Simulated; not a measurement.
CH6GeN2, SMILES N=[C](N)[GeH3], vertical spin-state energies

With the Python package of the program (0.2.0).

Interactive session:
```pycon
>>> import dft as az
>>> from ase import Atoms
>>> atoms = Atoms(["N", "C", "N", "Ge", "H", "H", "H", "H", "H", "H"], positions=[
...     [-1.402, 0.8305, -0.3321],
...     [-0.2787, 0.3647, -0.1609],
...     [0.8655, 1.1596, -0.37],
...     [-0.044, -1.431, 0.4571],
...     [-1.5755, 1.8554, -0.6778],
...     [0.8295, 2.1662, -0.6754],
...     [1.8699, 0.7508, -0.1808],
...     [-1.2866, -2.2531, -0.0553],
...     [-0.0944, -1.4361, 2.0526],
...     [1.1996, -2.0583, -0.0545],
... ])
>>> system = az.Crystal.molecule_from_ase(atoms)
>>> calculation = (
...     system.calculation()
...     .basis(gaussian="def2-SVPD")
...     .functional("r2scan")
... )
>>> found = {}
>>> for unpaired in [0, 2]:
...     summary = calculation.spin("collinear", total=unpaired).run().report
...     s = unpaired / 2
...     found[unpaired] = summary["free_energy_ev"]
...     print(f"2S+1 = {unpaired + 1}: E = {found[unpaired]:.5f} eV, <S^2> = {abs(summary['mean_field']['state']['spin_squared']):.3f} (pure state {s * (s + 1):.2f})")
...
2S+1 = 1: E = -60619.47368 eV, <S^2> = 0.000 (pure state 0.00)
2S+1 = 3: E = -60614.99958 eV, <S^2> = 2.011 (pure state 2.00)
>>> lowest = min(found, key=found.get)
>>> for unpaired, e in found.items():
...     print(f"multiplicity {unpaired + 1}: {96.485332 * (e - found[lowest]):.1f} kJ/mol above the lowest")
...
multiplicity 1: 0.0 kJ/mol above the lowest
multiplicity 3: 431.7 kJ/mol above the lowest
```

In order: multiplicity 1 (+0.00 eV) and multiplicity 3 (+4.47 eV), all at the one geometry.

Notes:
- Total energies depend on the basis set; only differences at equal settings carry meaning.
- The geometry is a force-field or estimated start, not a minimum of this method, and the basis set is short of its limit. All parts are taken at fixed geometry, without zero-point energy.
- Wall time of the script: 36 s on 1 thread of Intel(R) Xeon(R) 6975P-C (Granite Rapids), with other jobs on the host, peak memory 0.54 GiB.

(Lines on the test bed's own set-up are left out of the output.)
